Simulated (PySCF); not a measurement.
# From one method to the next for CdN (quartet), part 3 of 4

PySCF 2.14.0; each run moves one setting of the base script, with the edits that it forces. The steps go on from the part before.

**4. RHF**

Edit 2 changes SCF type: ROHF → RHF.

File input.py:

```python
from pyscf import gto, scf, mcscf, mrpt

mol = gto.M(
    atom='Cd 0 0 0; N 0 0 1.952',
    basis='crenbl',
    ecp={'Cd': 'crenbl', 'N': 'crenbl'},
    charge=0,
    spin=3,
    verbose=4,
)
mf = scf.RHF(mol)
mf.kernel()
mc = mcscf.CASSCF(mf, 4, 3)
mc.kernel()
mc.analyze()
mrpt.NEVPT(mc).kernel()
mf.dip_moment()
print('orbital energies (hartree):', mf.mo_energy[..., max(0, mol.nelec[1]-3):mol.nelec[0]+3].round(4))
```

On the command line:

```sh
$ OMP_NUM_THREADS=1 python input.py
```

The program printed:

```text
[... 36 set-up lines left out, the same as in an earlier log ...]
init E= -140.948939003683
  HOMO = -0.43147205328621  LUMO = -0.197174332494824  gap/eV = 6.37557
cycle= 1 E= -174.854067982831  delta_E= -33.9  |g|= 2.41  |ddm|= 6.82
  HOMO = -0.110192565456207  LUMO = 0.095576945108052  gap/eV = 5.59927
cycle= 2 E= -173.116700027175  delta_E= 1.74  |g|= 3.06  |ddm|= 3.12

WARN: HOMO 0.0516060560408507 >= LUMO -0.0890111388551196

cycle= 3 E= -173.782070618922  delta_E= -0.665  |g|=  1.3  |ddm|= 2.79
  HOMO = -0.248653982978377  LUMO = 0.0116627672625592  gap/eV = 7.08358
cycle= 4 E= -175.367407033936  delta_E= -1.59  |g|= 0.548  |ddm|= 2.21
  HOMO = -0.162378531057358  LUMO = 0.0316756049876625  gap/eV = 5.28048
cycle= 5 E= -175.461904095899  delta_E= -0.0945  |g|= 0.216  |ddm|= 0.478
  HOMO = -0.142832556878518  LUMO = 0.0534702279412891  gap/eV = 5.34167
cycle= 6 E= -175.481086468115  delta_E= -0.0192  |g|= 0.112  |ddm|= 0.316
  HOMO = -0.131679186498631  LUMO = 0.0548333082567931  gap/eV = 5.07526
cycle= 7 E= -175.487457849067  delta_E= -0.00637  |g|= 0.0215  |ddm|= 0.23
  HOMO = -0.129810992197024  LUMO = 0.0587549354000164  gap/eV = 5.13114
cycle= 8 E= -175.487840068451  delta_E= -0.000382  |g|= 0.0236  |ddm|= 0.0764
  HOMO = -0.127085237780264  LUMO = 0.058195339892978  gap/eV = 5.04174
cycle= 9 E= -175.488334003373  delta_E= -0.000494  |g|= 0.0028  |ddm|= 0.0544
  HOMO = -0.126792139717086  LUMO = 0.0580314437907112  gap/eV = 5.02931
cycle= 10 E= -175.488353388571  delta_E= -1.94e-05  |g|= 0.00115  |ddm|= 0.0136
  HOMO = -0.126746788127299  LUMO = 0.0580765124911142  gap/eV = 5.02930
cycle= 11 E= -175.488359077384  delta_E= -5.69e-06  |g|= 0.000428  |ddm|= 0.00853
  HOMO = -0.126788741497972  LUMO = 0.0580373258333851  gap/eV = 5.02937
cycle= 12 E= -175.488360062763  delta_E= -9.85e-07  |g|= 0.000197  |ddm|= 0.00408
  HOMO = -0.126799947708284  LUMO = 0.0580353551341967  gap/eV = 5.02962
cycle= 13 E= -175.488360183321  delta_E= -1.21e-07  |g|= 7.88e-05  |ddm|= 0.00137
  HOMO = -0.126801945946987  LUMO = 0.0580403756973062  gap/eV = 5.02982
cycle= 14 E= -175.488360201862  delta_E= -1.85e-08  |g|= 2.57e-05  |ddm|= 0.000526
  HOMO = -0.126804521648071  LUMO = 0.0580401355752263  gap/eV = 5.02988
cycle= 15 E= -175.488360203398  delta_E= -1.54e-09  |g|= 6.58e-06  |ddm|= 0.000177
  HOMO = -0.126804381166058  LUMO = 0.0580409665210502  gap/eV = 5.02990
cycle= 16 E= -175.488360203442  delta_E= -4.39e-11  |g|= 3.33e-06  |ddm|= 2.57e-05
  HOMO = -0.126804212662734  LUMO = 0.0580404092973945  gap/eV = 5.02988
Extra cycle  E= -175.488360203448  delta_E= -5.71e-12  |g|= 3.23e-06  |ddm|= 1.55e-05
converged SCF energy = -175.488360203448

******** <class 'pyscf.mcscf.mc1step.CASSCF'> ********
CAS (3e+0e, 4o), ncore = 11, nvir = 41
max_cycle_macro = 50
max_cycle_micro = 4
conv_tol = 1e-07
conv_tol_grad = None
orbital rotation max_stepsize = 0.02
orbital rotation threshold for CI restart = 0.01
augmented hessian ah_max_cycle = 30
augmented hessian ah_conv_tol = 1e-12
augmented hessian ah_linear dependence = 1e-14
augmented hessian ah_level shift = 1e-08
augmented hessian ah_start_tol = 2.5
augmented hessian ah_start_cycle = 3
augmented hessian ah_grad_trust_region = 3
kf_trust_region = 3
kf_interval = 4
ci_response_space = 4
ci_grad_trust_region = 3
with_dep4 0
natorb = False
canonicalization = True
sorting_mo_energy = False
ao2mo_level = 2
internal_rotation = False
******** <class 'pyscf.fci.direct_spin1.FCISolver'> ********
max. cycles = 50
conv_tol = 1e-08
davidson only = False
linear dependence = 1e-12
level shift = 0.001
max iter space = 12
nroots = 1
pspace_size = 400
spin = None
CASCI E = -175.488360203455  S^2 = 3.7500000
Set conv_tol_grad to 0.000316228
macro iter   1 (  1 JK    1 micro), CASSCF E = -175.488360203455  dE =  0.00000000e+00  S^2 = 3.7500000
               |grad[o]|=2.35e-06  |grad[c]|=9.33e-15  |ddm|=5.21e-16  |maxRot[o]|=    0
1-step CASSCF converged in   1 macro (  1 JK   1 micro) steps
CASSCF canonicalization
Density matrix diagonal elements [1.00000000e+00 1.00000000e+00 1.00000000e+00 1.94157433e-11]
CASSCF energy = -175.488360203455
CASCI E = -175.488360203455  E(CI) = -2.29875892659203  S^2 = 3.7500000
Natural occ [ 1.00000000e+00  1.00000000e+00  1.00000000e+00 -5.72267533e-27]
Natural orbital (expansion on meta-Lowdin AOs) in CAS space
               #1        #2        #3        #4
0 Cd 4s         -0.00418   0.00000  -0.01381  -0.00000
0 Cd 5s         -0.22404   0.00000  -0.73996  -0.00000
0 Cd 6s         -0.02281   0.00000  -0.07533   0.00000
0 Cd 7s          0.00165   0.00000   0.00546   0.00000
0 Cd 8s          0.01040  -0.00000   0.03435  -0.00000
0 Cd 4px         0.00476  -0.00000   0.01571   0.00000
0 Cd 4py         0.00220  -0.01797  -0.00066   0.00499
0 Cd 4pz        -0.01720  -0.00229   0.00521  -0.03908
0 Cd 5px         0.00750  -0.00000   0.02477  -0.00000
0 Cd 5py         0.00256  -0.02095  -0.00078  -0.00118
0 Cd 5pz         0.02005   0.00268  -0.00607  -0.00923
0 Cd 6px         0.02034  -0.00000   0.06717   0.00000
0 Cd 6py         0.01118  -0.09149  -0.00339   0.11535
0 Cd 6pz        -0.08756  -0.01168   0.02651  -0.90321
0 Cd 7px         0.09836  -0.00000   0.32484  -0.00000
0 Cd 7py         0.00118  -0.00966  -0.00036  -0.04313
0 Cd 7pz        -0.00925  -0.00123   0.00280   0.33776
0 Cd 8px        -0.01373  -0.00000  -0.04535  -0.00000
0 Cd 8py        -0.00127   0.01041   0.00039   0.02346
0 Cd 8pz        -0.00997  -0.00133   0.00302   0.18371
0 Cd 4dxy        0.05771   0.00770  -0.01747  -0.02236
0 Cd 4dyz        0.01780   0.00000   0.05879   0.00000
0 Cd 4dz^2      -0.00737   0.06029   0.00223   0.00286
0 Cd 4dxz        0.00000  -0.00000   0.00000  -0.00000
0 Cd 4dx2-y2    -0.00000   0.00000  -0.00000  -0.00000
0 Cd 5dxy        0.08659   0.01155  -0.02622  -0.00973
0 Cd 5dyz        0.04720   0.00000   0.15591   0.00000
0 Cd 5dz^2      -0.01106   0.09047   0.00335   0.00124
0 Cd 5dxz        0.00000   0.00000   0.00000   0.00000
0 Cd 5dx2-y2    -0.00000   0.00000  -0.00000  -0.00000
0 Cd 6dxy       -0.00627  -0.00084   0.00190   0.03424
0 Cd 6dyz       -0.02062  -0.00000  -0.06812  -0.00000
0 Cd 6dz^2       0.00080  -0.00655  -0.00024  -0.00437
0 Cd 6dxz        0.00000  -0.00000   0.00000   0.00000
0 Cd 6dx2-y2    -0.00000   0.00000  -0.00000   0.00000
0 Cd 7dxy       -0.02786  -0.00372   0.00844   0.04984
0 Cd 7dyz        0.01258  -0.00000   0.04155  -0.00000
0 Cd 7dz^2      -0.00356   0.02911   0.00108   0.00637
0 Cd 7dxz        0.00000   0.00000   0.00000   0.00000
0 Cd 7dx2-y2    -0.00000  -0.00000  -0.00000  -0.00000
1 N 2s           0.03987  -0.00000   0.13169   0.00000
1 N 3s           0.02796  -0.00000   0.09235  -0.00000
1 N 4s           0.01434  -0.00000   0.04736  -0.00000
1 N 5s           0.01589  -0.00000   0.05248   0.00000
1 N 2px         -0.11957   0.97825   0.03620   0.01028
1 N 2py          0.93628   0.12493  -0.28348  -0.08047
1 N 2pz          0.12486   0.00000   0.41237   0.00000
1 N 3px          0.00856  -0.07005  -0.00259   0.00842
1 N 3py         -0.06704  -0.00895   0.02030  -0.06591
1 N 3pz         -0.03484   0.00000  -0.11507  -0.00000
1 N 4px         -0.00006   0.00052   0.00002   0.00740
1 N 4py          0.00050   0.00007  -0.00015  -0.05795
1 N 4pz         -0.00254  -0.00000  -0.00840  -0.00000
1 N 5px         -0.00052   0.00429   0.00016  -0.00219
1 N 5py          0.00411   0.00055  -0.00124   0.01713
1 N 5pz          0.00310  -0.00000   0.01023   0.00000
<mo_coeff-mcscf|mo_coeff-hf>  1      1        1.00000000
<mo_coeff-mcscf|mo_coeff-hf>  2      2        1.00000000
<mo_coeff-mcscf|mo_coeff-hf>  3      3        1.00000000
<mo_coeff-mcscf|mo_coeff-hf>  4      4        1.00000000
<mo_coeff-mcscf|mo_coeff-hf>  5      5        1.00000000
<mo_coeff-mcscf|mo_coeff-hf>  6      6        0.99695489
<mo_coeff-mcscf|mo_coeff-hf>  7      7        0.99695489
<mo_coeff-mcscf|mo_coeff-hf>  8      8        1.00000000
<mo_coeff-mcscf|mo_coeff-hf>  9      9        1.00000000
<mo_coeff-mcscf|mo_coeff-hf>  10     10       1.00000000
<mo_coeff-mcscf|mo_coeff-hf>  11     11       1.00000000
<mo_coeff-mcscf|mo_coeff-hf>  12     12       1.00000000
<mo_coeff-mcscf|mo_coeff-hf>  13     13       1.00000000
<mo_coeff-mcscf|mo_coeff-hf>  14     14       1.00000000
<mo_coeff-mcscf|mo_coeff-hf>  15     15       1.00000000
<mo_coeff-mcscf|mo_coeff-hf>  16     16       1.00000000
<mo_coeff-mcscf|mo_coeff-hf>  17     17       1.00000000
<mo_coeff-mcscf|mo_coeff-hf>  18     18       1.00000000
<mo_coeff-mcscf|mo_coeff-hf>  19     20       1.00000000
<mo_coeff-mcscf|mo_coeff-hf>  20     19       1.00000000
<mo_coeff-mcscf|mo_coeff-hf>  21     21       1.00000000
<mo_coeff-mcscf|mo_coeff-hf>  22     22       1.00000000
<mo_coeff-mcscf|mo_coeff-hf>  23     23       0.94552241
<mo_coeff-mcscf|mo_coeff-hf>  24     24       0.94552241
<mo_coeff-mcscf|mo_coeff-hf>  25     25       1.00000000
<mo_coeff-mcscf|mo_coeff-hf>  26     26       1.00000000
<mo_coeff-mcscf|mo_coeff-hf>  27     27       1.00000000
<mo_coeff-mcscf|mo_coeff-hf>  28     28       1.00000000
<mo_coeff-mcscf|mo_coeff-hf>  29     29       1.00000000
<mo_coeff-mcscf|mo_coeff-hf>  30     30       1.00000000
<mo_coeff-mcscf|mo_coeff-hf>  31     31       1.00000000
<mo_coeff-mcscf|mo_coeff-hf>  32     32       1.00000000
<mo_coeff-mcscf|mo_coeff-hf>  33     33       1.00000000
<mo_coeff-mcscf|mo_coeff-hf>  34     34       1.00000000
<mo_coeff-mcscf|mo_coeff-hf>  35     35       1.00000000
<mo_coeff-mcscf|mo_coeff-hf>  36     36       0.96749107
<mo_coeff-mcscf|mo_coeff-hf>  37     37       0.96749107
<mo_coeff-mcscf|mo_coeff-hf>  38     38       1.00000000
<mo_coeff-mcscf|mo_coeff-hf>  39     39       1.00000000
<mo_coeff-mcscf|mo_coeff-hf>  40     40       1.00000000
<mo_coeff-mcscf|mo_coeff-hf>  41     42       1.00000000
<mo_coeff-mcscf|mo_coeff-hf>  42     41       1.00000000
<mo_coeff-mcscf|mo_coeff-hf>  43     43       1.00000000
<mo_coeff-mcscf|mo_coeff-hf>  44     44       0.99832122
<mo_coeff-mcscf|mo_coeff-hf>  45     45       0.99832122
<mo_coeff-mcscf|mo_coeff-hf>  46     46       1.00000000
<mo_coeff-mcscf|mo_coeff-hf>  47     47       1.00000000
<mo_coeff-mcscf|mo_coeff-hf>  48     48       1.00000000
<mo_coeff-mcscf|mo_coeff-hf>  49     49       1.00000000
<mo_coeff-mcscf|mo_coeff-hf>  50     50       1.00000000
<mo_coeff-mcscf|mo_coeff-hf>  51     51       1.00000000
<mo_coeff-mcscf|mo_coeff-hf>  52     52       1.00000000
<mo_coeff-mcscf|mo_coeff-hf>  53     53       1.00000000
<mo_coeff-mcscf|mo_coeff-hf>  54     54       1.00000000
<mo_coeff-mcscf|mo_coeff-hf>  55     55       1.00000000
<mo_coeff-mcscf|mo_coeff-hf>  56     56       1.00000000
** Largest CI components **
  [alpha occ-orbitals] [beta occ-orbitals]            CI coefficient
  [0 1 2]              []                              0.999999999990
 ** Mulliken pop on meta-lowdin orthogonal AOs  **
 ** Mulliken pop  **
pop of  0 Cd 4s           1.79532
pop of  0 Cd 5s           1.22678
pop of  0 Cd 6s           0.01530
pop of  0 Cd 7s           0.04766
pop of  0 Cd 8s           0.16899
pop of  0 Cd 4px          0.01629
pop of  0 Cd 4py          0.29395
pop of  0 Cd 4pz          0.29395
pop of  0 Cd 5px          0.15187
pop of  0 Cd 5py          1.69705
pop of  0 Cd 5pz          1.69705
pop of  0 Cd 6px          1.78169
pop of  0 Cd 6py          0.00934
pop of  0 Cd 6pz          0.00934
pop of  0 Cd 7px          0.14356
pop of  0 Cd 7py          0.00278
pop of  0 Cd 7pz          0.00278
pop of  0 Cd 8px          0.01429
pop of  0 Cd 8py          0.00381
pop of  0 Cd 8pz          0.00381
pop of  0 Cd 4dxy         0.37291
pop of  0 Cd 4dyz         0.36936
pop of  0 Cd 4dz^2        0.37291
pop of  0 Cd 4dxz         0.37088
pop of  0 Cd 4dx2-y2      1.97510
pop of  0 Cd 5dxy         1.54655
pop of  0 Cd 5dyz         1.47661
pop of  0 Cd 5dz^2        1.54655
pop of  0 Cd 5dxz         1.56964
pop of  0 Cd 5dx2-y2      0.00483
pop of  0 Cd 6dxy         0.02861
pop of  0 Cd 6dyz         0.02187
pop of  0 Cd 6dz^2        0.02861
pop of  0 Cd 6dxz         0.03313
pop of  0 Cd 6dx2-y2      0.00208
pop of  0 Cd 7dxy         0.03324
pop of  0 Cd 7dyz         0.05038
pop of  0 Cd 7dz^2        0.03324
pop of  0 Cd 7dxz         0.02635
pop of  0 Cd 7dx2-y2      0.01799
pop of  1 N 2s            1.90497
pop of  1 N 3s            0.02803
pop of  1 N 4s            0.01269
pop of  1 N 5s            0.05985
pop of  1 N 2px           0.99697
pop of  1 N 2py           0.99697
pop of  1 N 2pz           1.66237
pop of  1 N 3px           0.01352
pop of  1 N 3py           0.01352
pop of  1 N 3pz           0.04694
pop of  1 N 4px           0.00101
pop of  1 N 4py           0.00101
pop of  1 N 4pz           0.00444
pop of  1 N 5px           0.00024
pop of  1 N 5py           0.00024
pop of  1 N 5pz           0.00073
 ** Mulliken atomic charges  **
charge of    0Cd =      0.74351
charge of    1N =     -0.74351
Mulliken spin population analysis on meta-Lowdin AOs:
 ** Mulliken pop on meta-lowdin orthogonal AOs  **
 ** Mulliken pop  **
pop of  0 Cd 4s           0.00021
pop of  0 Cd 5s           0.59773
pop of  0 Cd 6s           0.00619
pop of  0 Cd 7s           0.00003
pop of  0 Cd 8s           0.00129
pop of  0 Cd 4px          0.00027
pop of  0 Cd 4py          0.00033
pop of  0 Cd 4pz          0.00033
pop of  0 Cd 5px          0.00067
pop of  0 Cd 5py          0.00045
pop of  0 Cd 5pz          0.00045
pop of  0 Cd 6px          0.00492
pop of  0 Cd 6py          0.00851
pop of  0 Cd 6pz          0.00851
pop of  0 Cd 7px          0.11520
pop of  0 Cd 7py          0.00009
pop of  0 Cd 7pz          0.00009
pop of  0 Cd 8px          0.00224
pop of  0 Cd 8py          0.00011
pop of  0 Cd 8pz          0.00011
pop of  0 Cd 4dxy         0.00369
pop of  0 Cd 4dyz         0.00377
pop of  0 Cd 4dz^2        0.00369
pop of  0 Cd 4dxz         0.00000
pop of  0 Cd 4dx2-y2      0.00000
pop of  0 Cd 5dxy         0.00832
pop of  0 Cd 5dyz         0.02654
pop of  0 Cd 5dz^2        0.00832
pop of  0 Cd 5dxz         0.00000
pop of  0 Cd 5dx2-y2      0.00000
pop of  0 Cd 6dxy         0.00004
pop of  0 Cd 6dyz         0.00507
pop of  0 Cd 6dz^2        0.00004
pop of  0 Cd 6dxz         0.00000
pop of  0 Cd 6dx2-y2      0.00000
pop of  0 Cd 7dxy         0.00086
pop of  0 Cd 7dyz         0.00189
pop of  0 Cd 7dz^2        0.00086
pop of  0 Cd 7dxz         0.00000
pop of  0 Cd 7dx2-y2      0.00000
pop of  1 N 2s            0.01893
pop of  1 N 3s            0.00931
pop of  1 N 4s            0.00245
pop of  1 N 5s            0.00301
pop of  1 N 2px           0.97259
pop of  1 N 2py           0.97259
pop of  1 N 2pz           0.18564
pop of  1 N 3px           0.00499
pop of  1 N 3py           0.00499
pop of  1 N 3pz           0.01446
pop of  1 N 4px           0.00000
pop of  1 N 4py           0.00000
pop of  1 N 4pz           0.00008
pop of  1 N 5px           0.00002
pop of  1 N 5py           0.00002
pop of  1 N 5pz           0.00011
 ** Mulliken atomic charges  **
charge of    0Cd =     19.18917
charge of    1N =      2.81083
spop of 0 Cd 4s         0.00021
spop of 0 Cd 5s         0.59773
spop of 0 Cd 6s         0.00619
spop of 0 Cd 7s         0.00003
spop of 0 Cd 8s         0.00129
spop of 0 Cd 4px        0.00027
spop of 0 Cd 4py        0.00033
spop of 0 Cd 4pz        0.00033
spop of 0 Cd 5px        0.00067
spop of 0 Cd 5py        0.00045
spop of 0 Cd 5pz        0.00045
spop of 0 Cd 6px        0.00492
spop of 0 Cd 6py        0.00851
spop of 0 Cd 6pz        0.00851
spop of 0 Cd 7px        0.11520
spop of 0 Cd 7py        0.00009
spop of 0 Cd 7pz        0.00009
spop of 0 Cd 8px        0.00224
spop of 0 Cd 8py        0.00011
spop of 0 Cd 8pz        0.00011
spop of 0 Cd 4dxy       0.00369
spop of 0 Cd 4dyz       0.00377
spop of 0 Cd 4dz^2      0.00369
spop of 0 Cd 4dxz       0.00000
spop of 0 Cd 4dx2-y2    0.00000
spop of 0 Cd 5dxy       0.00832
spop of 0 Cd 5dyz       0.02654
spop of 0 Cd 5dz^2      0.00832
spop of 0 Cd 5dxz       0.00000
spop of 0 Cd 5dx2-y2    0.00000
spop of 0 Cd 6dxy       0.00004
spop of 0 Cd 6dyz       0.00507
spop of 0 Cd 6dz^2      0.00004
spop of 0 Cd 6dxz       0.00000
spop of 0 Cd 6dx2-y2    0.00000
spop of 0 Cd 7dxy       0.00086
spop of 0 Cd 7dyz       0.00189
spop of 0 Cd 7dz^2      0.00086
spop of 0 Cd 7dxz       0.00000
spop of 0 Cd 7dx2-y2    0.00000
spop of 1 N 2s          0.01893
spop of 1 N 3s          0.00931
spop of 1 N 4s          0.00245
spop of 1 N 5s          0.00301
spop of 1 N 2px         0.97259
spop of 1 N 2py         0.97259
spop of 1 N 2pz         0.18564
spop of 1 N 3px         0.00499
spop of 1 N 3py         0.00499
spop of 1 N 3pz         0.01446
spop of 1 N 4px         0.00000
spop of 1 N 4py         0.00000
spop of 1 N 4pz         0.00008
spop of 1 N 5px         0.00002
spop of 1 N 5py         0.00002
spop of 1 N 5pz         0.00011
Mulliken atomic spins:
spin of  0Cd =      0.81083
spin of  1N =      2.18917

******** <class 'pyscf.mrpt.nevpt2.NEVPT'> ********
NEVPT2 (3e+0e, 4o), ncore = 11, nvir = 41
root = 0

WARN: Active orbitals [3] (occs = [-5.72267533e-27]) are canonicalized with external orbitals

Natural occ [ 1.00000000e+00  1.00000000e+00  1.00000000e+00 -5.72267533e-27]
Natural orbital (expansion on meta-Lowdin AOs) in CAS space
               #1        #2        #3        #4
0 Cd 4s         -0.00418   0.00000  -0.01381  -0.00000
0 Cd 5s         -0.22404   0.00000  -0.73996   0.00000
0 Cd 6s         -0.02281   0.00000  -0.07533  -0.00000
0 Cd 7s          0.00165   0.00000   0.00546  -0.00000
0 Cd 8s          0.01040  -0.00000   0.03435  -0.00000
0 Cd 4px         0.00476  -0.00000   0.01571  -0.00000
0 Cd 4py         0.00220  -0.01797  -0.00066   0.00499
0 Cd 4pz        -0.01720  -0.00229   0.00521  -0.03908
0 Cd 5px         0.00750  -0.00000   0.02477  -0.00000
0 Cd 5py         0.00256  -0.02095  -0.00078  -0.00118
0 Cd 5pz         0.02005   0.00268  -0.00607  -0.00923
0 Cd 6px         0.02034  -0.00000   0.06717  -0.00000
0 Cd 6py         0.01118  -0.09149  -0.00339   0.11535
0 Cd 6pz        -0.08756  -0.01168   0.02651  -0.90321
0 Cd 7px         0.09836  -0.00000   0.32484   0.00000
0 Cd 7py         0.00118  -0.00966  -0.00036  -0.04313
0 Cd 7pz        -0.00925  -0.00123   0.00280   0.33776
0 Cd 8px        -0.01373  -0.00000  -0.04535  -0.00000
0 Cd 8py        -0.00127   0.01041   0.00039   0.02346
0 Cd 8pz        -0.00997  -0.00133   0.00302   0.18371
0 Cd 4dxy        0.05771   0.00770  -0.01747  -0.02236
0 Cd 4dyz        0.01780   0.00000   0.05879   0.00000
0 Cd 4dz^2      -0.00737   0.06029   0.00223   0.00286
0 Cd 4dxz        0.00000  -0.00000   0.00000  -0.00000
0 Cd 4dx2-y2    -0.00000   0.00000  -0.00000  -0.00000
0 Cd 5dxy        0.08659   0.01155  -0.02622  -0.00973
0 Cd 5dyz        0.04720   0.00000   0.15591   0.00000
0 Cd 5dz^2      -0.01106   0.09047   0.00335   0.00124
0 Cd 5dxz        0.00000   0.00000   0.00000   0.00000
0 Cd 5dx2-y2    -0.00000   0.00000  -0.00000   0.00000
0 Cd 6dxy       -0.00627  -0.00084   0.00190   0.03424
0 Cd 6dyz       -0.02062  -0.00000  -0.06812   0.00000
0 Cd 6dz^2       0.00080  -0.00655  -0.00024  -0.00437
0 Cd 6dxz        0.00000  -0.00000   0.00000   0.00000
0 Cd 6dx2-y2    -0.00000   0.00000  -0.00000   0.00000
0 Cd 7dxy       -0.02786  -0.00372   0.00844   0.04984
0 Cd 7dyz        0.01258  -0.00000   0.04155  -0.00000
0 Cd 7dz^2      -0.00356   0.02911   0.00108   0.00637
0 Cd 7dxz        0.00000   0.00000   0.00000   0.00000
0 Cd 7dx2-y2    -0.00000  -0.00000  -0.00000  -0.00000
1 N 2s           0.03987  -0.00000   0.13169  -0.00000
1 N 3s           0.02796  -0.00000   0.09235  -0.00000
1 N 4s           0.01434  -0.00000   0.04736  -0.00000
1 N 5s           0.01589  -0.00000   0.05248  -0.00000
1 N 2px         -0.11957   0.97825   0.03620   0.01028
1 N 2py          0.93628   0.12493  -0.28348  -0.08047
1 N 2pz          0.12486   0.00000   0.41237   0.00000
1 N 3px          0.00856  -0.07005  -0.00259   0.00842
1 N 3py         -0.06704  -0.00895   0.02030  -0.06591
1 N 3pz         -0.03484   0.00000  -0.11507  -0.00000
1 N 4px         -0.00006   0.00052   0.00002   0.00740
1 N 4py          0.00050   0.00007  -0.00015  -0.05795
1 N 4pz         -0.00254  -0.00000  -0.00840  -0.00000
1 N 5px         -0.00052   0.00429   0.00016  -0.00219
1 N 5py          0.00411   0.00055  -0.00124   0.01713
1 N 5pz          0.00310  -0.00000   0.01023   0.00000
<CAS-nat-orb|mo-hf>  12     13       0.95709203
<CAS-nat-orb|mo-hf>  13     12       1.00000000
<CAS-nat-orb|mo-hf>  14     14       0.95709203
<CAS-nat-orb|mo-hf>  15     15       1.00000000
Sr    (-1)',   E = -0.00055074375927
Si    (+1)',   E = -0.00115023533122
Sijrs (0)  ,   E = -0.22443812024043
Sijr  (+1) ,   E = -0.01705968818741
Srsi  (-1) ,   E = -0.03899792911601
Srs   (-2) ,   E = -0.00484639861146
Sij   (+2) ,   E = -0.00061196341284
Sir   (0)' ,   E = -0.01785139199733
Nevpt2 Energy = -0.305506470655963
Dipole moment(X, Y, Z, Debye):  0.00000, -0.00000, -2.32946
orbital energies (hartree): [-0.7621 -0.736  -0.3953 -0.1457 -0.1457 -0.1268  0.058   0.058   0.1061]
```

It took 2.9 s on 1 thread of Arm Neoverse N1, shared host.

Result: E(SCF) = -175.488360 Eh (no change), E(CAS) − E(SCF) = 0.00000 Eh, NEVPT2 = -0.30551 Eh, μ = 2.33 D (of the SCF density).

For an open shell PySCF turns the restricted class into the restricted open-shell one, so both scripts run the same method.

Natural occupations of the active orbitals: 1.00, 1.00, 1.00, 0.00. All lie within 0.1 of a whole number.

(Continued in part 4 of 4.)
